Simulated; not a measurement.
# 4 H2O + 1 CO2 in a periodic box: molecular dynamics, part 2 of 3

The plan is to see how the packed molecules move, order and perhaps react. The start is relaxed first. Runs: 300 steps of 0.5 fs under a Langevin thermostat at 1500 K; 400 steps of 0.5 fs at constant energy, with velocities drawn for 1500 K. The molecules were packed at random to 1.036 g/cm³.

DFT PBE, plane waves, PAW, scalar-relativistic, no spin polarisation.

### 5 The log goes on: dynamics from the start

The log, continued, cut to the lines that bear on the results:

```text
md step    13: t =     6.50 fs  T =  1016.3 K  F+E_penalty+E_count = -3782.35188822 eV  E_kin = 1.970459 eV  (7 SCF iters)
[...]
md step    29: t =    14.50 fs  T =  1099.1 K  F+E_penalty+E_count = -3781.47816532 eV  E_kin = 2.130981 eV  (7 SCF iters)
[...]
md step    45: t =    22.50 fs  T =   971.3 K  F+E_penalty+E_count = -3781.20786780 eV  E_kin = 1.883283 eV  (7 SCF iters)
[...]
  atom   3  H     -0.67175478    -2.32301261     1.42177498
  atom   4  O      0.91861678    -0.38618343     0.11923268
  atom   5  H     -1.11990008     0.39367304    -0.39051978
  atom   6  H     -0.08968599    -0.13367948     0.16639977
  atom   7  O      0.24730411     0.22305049    -0.72315597
  atom   8  H      0.59295354     0.36136161    -0.97800008
[...]
--- MD trajectory: 300 steps, t = 0.0 → 150.0 fs ---
  final state: T = 1293.5 K   F+E_penalty+E_count = -3781.10082827 eV   E_kin = 2.507962 eV
```

Wall time 88 s (1 thread of AMD EPYC 9R45 (Zen 5), shared host); peak memory 0.39 GiB.

### 6 The trajectory

One step in 22; energies are changes from step 0; msd is the mean square displacement from the start, the centre of mass held:

| time (fs) | T (K) | potential energy change (meV/atom) | msd H (Å²) | msd O (Å²) | msd C (Å²) |
| --- | --- | --- | --- | --- | --- |
| 0.0 | 1400 | 0.0 | 0.000 | 0.000 | 0.000 |
| 11.0 | 965 | 81.2 | 0.070 | 0.026 | 0.008 |
| 22.0 | 1010 | 99.3 | 0.170 | 0.089 | 0.020 |
| 33.0 | 1127 | 104.9 | 0.282 | 0.138 | 0.058 |
| 44.0 | 1133 | 119.2 | 0.398 | 0.190 | 0.148 |
| 55.0 | 1464 | 122.2 | 0.654 | 0.273 | 0.257 |
| 66.0 | 1348 | 133.0 | 1.010 | 0.340 | 0.344 |
| 77.0 | 1384 | 127.7 | 1.474 | 0.387 | 0.358 |
| 88.0 | 1234 | 159.6 | 1.928 | 0.432 | 0.336 |
| 99.0 | 1282 | 131.1 | 2.176 | 0.469 | 0.383 |
| 110.0 | 1752 | 122.3 | 2.432 | 0.553 | 0.478 |
| 121.0 | 1247 | 183.7 | 2.658 | 0.641 | 0.565 |
| 132.0 | 1422 | 139.7 | 2.951 | 0.767 | 0.460 |
| 143.0 | 1335 | 95.3 | 2.895 | 0.857 | 0.301 |
| 150.0 | 1293 | 114.8 | 2.862 | 0.911 | 0.301 |

time (fs), T (K) and a bar:
```
      0.0       1400 ###################
      6.5       1016 ###
     13.0       1272 #############
     19.5       1239 ############
     26.0       1231 ############
     32.5       1127 ########
     39.0       1480 ######################
     45.5       1158 #########
     52.0       1250 #############
     58.5       1301 ###############
     65.0       1131 ########
     71.5       1499 ######################
     78.5       1406 ###################
     85.0        932 
     91.5       1506 #######################
     98.0       1382 ##################
    104.5       1490 ######################
    111.0       1690 ##############################
    117.5       1319 ###############
    124.0       1463 #####################
    130.5       1561 #########################
    137.0       1514 #######################
    143.5       1302 ###############
    150.0       1293 ##############
```

Pair distribution over the second half of the run:

| r (Å) | g H–H | g O–H | g O–O |
| --- | --- | --- | --- |
| 0.68 | 0.00 | 0.00 | 0.00 |
| 0.84 | 0.00 | 3.30 | 0.00 |
| 1.00 | 0.00 | 11.79 | 0.00 |
| 1.16 | 0.18 | 1.00 | 0.00 |
| 1.32 | 0.89 | 0.00 | 0.00 |
| 1.48 | 2.90 | 0.00 | 0.00 |
| 1.64 | 1.97 | 0.04 | 0.00 |
| 1.80 | 0.67 | 0.25 | 0.00 |
| 1.96 | 0.55 | 0.51 | 0.00 |
| 2.12 | 0.51 | 0.38 | 0.00 |
| 2.28 | 0.45 | 0.69 | 0.75 |
| 2.44 | 1.01 | 0.84 | 0.66 |
| 2.60 | 1.17 | 0.82 | 0.64 |
| 2.76 | 0.88 | 0.78 | 1.04 |

First peaks of g(r) (not always the tallest), and, where a minimum follows, the mean number of second-named atoms round a first-named one up to the next minimum:

| pair | peak (Å) | height | minimum (Å) | neighbours |
| --- | --- | --- | --- | --- |
| H–H | 1.56 | 3.0 | 2.28 | 1.6 |
| O–H | 1.00 | 11.8 | 1.32 | 1.3 |

### 7 Snapshots as a file

Extended XYZ, with forces in eV/Å:

```xyz
15
Lattice="5.708 0.000 0.000 0.000 5.708 0.000 0.000 0.000 5.708" Properties=species:S:1:pos:R:3:forces:R:3 pbc="T T T" time_fs=21.5 T=1160 dE=1.3565
O     5.291    4.374    3.645   -0.541   -1.993    0.485
H     5.646    5.173    3.334    1.723    2.733   -0.018
H     4.979    4.137    2.774   -0.824   -1.108   -0.574
O     0.838    1.275    2.563   -2.102    1.725    3.400
H     0.609    1.794    3.470    1.197   -1.306   -2.714
H    -0.023    1.511    2.108    1.115   -0.378   -0.563
O     1.336    4.647    0.132   -0.966   -0.710   -1.375
H     0.825    3.812   -0.005    0.017    0.697   -0.484
H     1.590    4.477    1.014    0.908    0.219    2.126
O     5.357    2.095    0.469   -0.777   -0.009   -1.854
H     4.472    2.157    0.041    0.091    0.232    0.510
H     5.809    1.646   -0.292    0.167   -0.008    1.151
C     2.734    0.380    3.903    1.209    1.060    1.518
O     2.754   -0.621    3.341   -0.627   -0.914   -1.182
O     2.923    1.352    4.555   -0.590   -0.239   -0.424
15
Lattice="5.708 0.000 0.000 0.000 5.708 0.000 0.000 0.000 5.708" Properties=species:S:1:pos:R:3:forces:R:3 pbc="T T T" time_fs=43.0 T=1145 dE=1.7742
O     5.212    4.601    3.642    3.982    3.207   -1.383
H     5.987    5.300    3.074   -3.221   -2.502    2.021
H     5.099    3.851    3.071   -0.234   -0.589   -0.777
O     0.788    1.364    2.594    1.287   -1.884    1.432
H     0.527    2.043    3.193   -0.135    0.898    1.439
H     0.545    1.766    1.788   -0.959    0.458   -2.311
O     1.284    4.652   -0.014    0.890   -0.944    2.528
H     0.375    4.346   -0.193    0.130   -0.271   -0.120
H     1.629    4.148    0.818   -1.097    1.236   -2.005
O     5.140    2.212    0.546    0.440    0.268   -0.467
H     4.213    1.965    0.497   -0.660   -0.088   -0.013
H     5.552    1.571   -0.057    0.084   -0.025   -0.117
C     2.801    0.182    4.080   -0.297   -0.360   -0.727
O     2.800   -0.822    3.499   -0.555    0.243   -0.253
O     2.793    1.242    4.575    0.347    0.353    0.752
15
Lattice="5.708 0.000 0.000 0.000 5.708 0.000 0.000 0.000 5.708" Properties=species:S:1:pos:R:3:forces:R:3 pbc="T T T" time_fs=64.5 T=1189 dE=2.3076
O     5.341    4.737    3.681   -7.367   -2.280    0.571
H     6.173    4.980    3.621    6.238    1.432   -1.413
H     4.911    4.280    2.928    0.957    0.739    0.391
O     0.987    1.637    2.713    1.341   -2.299   -4.279
H     0.580    2.159    3.334   -1.782    2.414    2.111
H     0.627    1.800    1.774    0.536    0.018    1.885
O     1.234    4.665   -0.141    3.885   -0.074    0.652
H     0.333    4.638   -0.048   -3.875   -0.184    0.254
H     1.497    3.736   -0.112    0.070   -0.179    0.036
O     4.835    2.251    0.429    0.952    0.664   -1.416
H     4.596    1.942    1.285   -0.831   -0.778    1.161
H     4.580    1.568   -0.222   -0.201    0.203    0.438
C     2.774   -0.018    4.158   -0.171   -0.104   -0.528
O     2.862   -0.920    3.496    0.026   -4.411   -3.025
O     2.705    0.982    4.668    0.222    4.839    3.161
15
Lattice="5.708 0.000 0.000 0.000 5.708 0.000 0.000 0.000 5.708" Properties=species:S:1:pos:R:3:forces:R:3 pbc="T T T" time_fs=85.5 T=918 dE=2.5531
O     5.543    4.526    3.738   -1.897    1.104   -3.729
H     6.478    4.379    3.469   -0.593    0.659   -0.454
H     5.049    5.006    2.885    2.121   -2.023    3.015
O     1.156    1.869    2.624   -4.344    2.589   -1.488
H     0.483    2.591    3.060    2.134   -2.055   -0.475
H     0.605    1.934    1.727    2.317   -0.536    1.827
O     1.144    4.624    0.120   -0.387    1.675    1.825
H     0.301    5.156    0.095    1.065   -0.328    0.104
H     0.872    3.964   -0.483   -0.401   -1.726   -0.716
O     4.596    2.318    0.242   -0.021   -1.435    3.538
H     4.822    1.949    1.221   -0.860    1.278   -2.945
H     3.644    2.011    0.209    1.119    0.452   -0.253
C     2.718    0.016    4.168   -0.262   -0.953   -0.249
O     2.744   -0.924    3.488    0.125   -0.497   -0.941
O     2.704    0.931    4.856   -0.118    1.796    0.941
15
Lattice="5.708 0.000 0.000 0.000 5.708 0.000 0.000 0.000 5.708" Properties=species:S:1:pos:R:3:forces:R:3 pbc="T T T" time_fs=107.0 T=1564 dE=2.0159
O     5.526    4.252    3.555    0.632   -3.112    1.069
H     6.423    4.480    3.310    2.129   -1.849    0.083
H     5.398    5.089    3.254   -3.207    4.638   -1.585
O     1.214    2.031    2.508   -1.259    0.439   -0.714
H     0.422    2.650    2.628    1.262   -0.669    0.059
H     1.285    1.957    1.528   -0.005    0.032    0.669
O     0.907    4.726    0.610   -0.539   -0.665   -0.805
H     1.131    5.436   -0.039   -0.788   -0.859    0.737
H     0.266    4.061    0.166    1.022    1.445    0.449
O     4.531    2.389    0.276   -1.875    1.576   -2.638
H     4.654    2.262    1.191   -0.263   -0.171    2.102
H     3.579    2.772    0.110    2.572   -1.032    0.797
C     2.627   -0.077    4.213    0.539    3.176    1.265
O     2.551   -0.987    3.504    0.212   -0.840   -0.507
O     2.719    0.916    4.871   -0.431   -2.110   -0.981
15
Lattice="5.708 0.000 0.000 0.000 5.708 0.000 0.000 0.000 5.708" Properties=species:S:1:pos:R:3:forces:R:3 pbc="T T T" time_fs=128.5 T=1292 dE=2.5860
O     5.411    4.087    3.476    2.920    3.309    2.099
H     6.392    3.833    3.733   -2.582   -0.002   -1.027
H     5.569    5.156    3.706   -0.911   -3.665   -1.161
O     1.419    2.028    2.337    1.317   -1.258    3.072
H     0.740    2.424    1.882   -3.637    2.006   -1.246
H     1.956    1.945    1.590    2.253   -0.770   -1.833
O     0.784    4.949    0.913   -1.211   -0.112    0.842
H     1.241    4.987    0.085    0.038   -0.071   -0.897
H    -0.125    4.587    0.732    1.219    0.085    0.072
O     4.508    2.573    0.453    1.196   -3.267    2.849
H     4.204    2.061    1.329    0.580    2.143   -2.681
H     3.957    3.300    0.260   -1.612    1.226   -0.005
C     2.677   -0.096    4.253   -1.468   -2.020   -3.537
O     2.408   -1.014    3.523    1.316    1.681    2.173
O     2.788    0.918    4.794    0.581    0.714    1.280
15
Lattice="5.708 0.000 0.000 0.000 5.708 0.000 0.000 0.000 5.708" Properties=species:S:1:pos:R:3:forces:R:3 pbc="T T T" time_fs=150.0 T=1293 dE=1.7226
O     5.220    4.034    3.697    1.202    0.872   -0.640
H     5.838    3.255    3.802   -0.454    1.362   -0.443
H     5.689    4.794    3.175   -0.672   -2.323    1.422
O     1.747    1.934    2.257    0.919   -0.386    0.119
H     0.916    2.106    1.822   -1.120    0.394   -0.391
H     2.093    1.263    1.639   -0.090   -0.134    0.166
O     0.727    5.176    1.044    0.247    0.223   -0.723
H     0.668    4.745    0.181    0.593    0.361   -0.978
H     0.048    4.601    1.375   -1.121   -0.794    1.379
O     4.682    2.675    0.725   -3.587   -0.679   -0.418
H     4.093    1.853    0.992    1.771    2.207   -0.656
H     3.922    3.264    0.318    2.094   -1.454    0.947
C     2.499    0.014    4.108    0.687    1.378    4.405
O     2.363   -1.056    3.644    0.014    1.247   -0.750
O     2.674    0.892    4.949   -0.483   -2.275   -3.440
```

On run 1: Against a set 1500 K the second half averages 1351 K with a spread of 181 K (in equilibrium 15 atoms would scatter by about 316 K, over a far longer run). Over the second half H atoms stand 1.6 Å (root mean square) from where they began, and the farthest move is 2.6 Å.

### 8 Run 2

400 steps of 0.5 fs at constant energy, with velocities drawn for 1500 K, starting from the last frame of an earlier run, with new velocities. H is given a mass of 2.014 u.

input.yaml

```yaml
accuracy: low
crystal:
  lattice:
    - [5.708267, 0.0, 0.0]
    - [0.0, 5.708267, 0.0]
    - [0.0, 0.0, 5.708267]
  atoms:
    - { symbol: O, position: [0.91444388, 0.70675139, 0.64765839] }
    - { symbol: H, position: [1.0226779, 0.57018732, 0.66603408] }
    - { symbol: H, position: [0.99667084, 0.83981845, 0.55615529] }
    - { symbol: O, position: [0.30609967, 0.33874982, 0.39535495] }
    - { symbol: H, position: [0.16051632, 0.36892557, 0.31925063] }
    - { symbol: H, position: [0.3665903, 0.22124013, 0.28710276] }
    - { symbol: O, position: [0.1273486, 0.90678699, 0.18294196] }
    - { symbol: H, position: [0.11698449, 0.83131502, 0.03171676] }
    - { symbol: H, position: [0.0084444, 0.8059856, 0.24083117] }
    - { symbol: O, position: [0.82021505, 0.46863687, 0.12707782] }
    - { symbol: H, position: [0.71700862, 0.32459987, 0.17385563] }
    - { symbol: H, position: [0.68708622, 0.57185173, 0.05566277] }
    - { symbol: C, position: [0.43772576, 0.00237147, 0.71972377] }
    - { symbol: O, position: [0.41397223, -0.18489875, 0.63833379] }
    - { symbol: O, position: [0.46840521, 0.15627201, 0.86701166] }
basis:
  ecutwfc: 420.0
kpoints:
  mp_grid: { grid: [1, 1, 1] }
hamiltonian:
  xc: pbe
scf:
  occupations: { method: fermi_dirac, width: 0.05 }
  lower_state_search: "off"
md:
  timestep: 0.5
  n_steps: 400
  ensemble: nve
  temperature: 1500.0
  initial_velocities: maxwell_boltzmann
  seed: 58297
  masses: [{ species: H, mass: 2.014 }]
```

Run with:

```bash
$ dft run input.yaml --threads 1 --pin off --max-ram 3072MiB --backend cpu --events-out ev --progress --plain --runs-dir out
```

What it wrote, cut to the lines that bear on the results:

```text
Warning: md: disabling space-group detection — thermal motion breaks the input geometry's symmetry, so no spatial operation reduces the k-mesh or symmetrises the density; time reversal is kept, so that k and −k are solved as one point where they differ and the mesh holds both, and exact [...]
Warning: RAYON_NUM_THREADS=1 ignored (pool sized by the plan → 1); use --threads N
[...]
Pseudopotentials: kind: paw
Pseudopotential: O, paw, valence charge 6, recommended cutoff 420 eV (normal), O.paw
Pseudopotential: H, paw, valence charge 1, recommended cutoff 420 eV (normal), H.paw
[...]
md step     9: t =     4.50 fs  T =  1236.7 K  F+E_penalty+E_count = -3780.62250833 eV  E_kin = 2.237985 eV  conserved = -3778.38452313 eV  (4 SCF iters)
[...]
md step    12: t =     6.00 fs  T =  1293.0 K  F+E_penalty+E_count = -3780.72593089 eV  E_kin = 2.339939 eV  conserved = -3778.38599151 eV  (4 SCF iters)
md step    13: t =     6.50 fs  T =  1328.8 K  F+E_penalty+E_count = -3780.79129794 eV  E_kin = 2.404697 eV  conserved = -3778.38660077 eV  (4 SCF iters)
md step    14: t =     7.00 fs  T =  1364.4 K  F+E_penalty+E_count = -3780.85621068 eV  E_kin = 2.469108 eV  conserved = -3778.38710227 eV  (4 SCF iters)
```

### 9 The log goes on: dynamics from the last frame of the run before

Output, continued, cut to the lines that bear on the results:

```text
md step    15: t =     7.50 fs  T =  1395.5 K  F+E_penalty+E_count = -3780.91284139 eV  E_kin = 2.525337 eV  conserved = -3778.38750423 eV  (4 SCF iters)
[...]
md step    29: t =    14.50 fs  T =  1374.0 K  F+E_penalty+E_count = -3780.87344817 eV  E_kin = 2.486475 eV  conserved = -3778.38697361 eV  (4 SCF iters)
[...]
  atom   4  O     -1.86858039    -1.34303929     0.61878698
  atom   5  H     -0.52068388     0.39129390    -0.44816650
  atom   6  H      2.21733974     0.79594944    -0.21257632
  atom   7  O     -1.71028591    -1.27370119     2.57634327
  atom   8  H      0.77890081     1.20517945    -1.84383194
[...]
--- MD trajectory: 400 steps, t = 0.0 → 200.0 fs ---
  final state: T = 1440.7 K   F+E_penalty+E_count = -3780.99372433 eV   E_kin = 2.607151 eV
  conserved energy: peak-to-peak 7.176e-3 eV (4.784e-4 eV/atom) over 200.0 fs
```

It took 99 s on 1 thread of AMD EPYC 9R45 (Zen 5), shared host; peak memory 0.4 GiB.

[end of part 2 of 3]
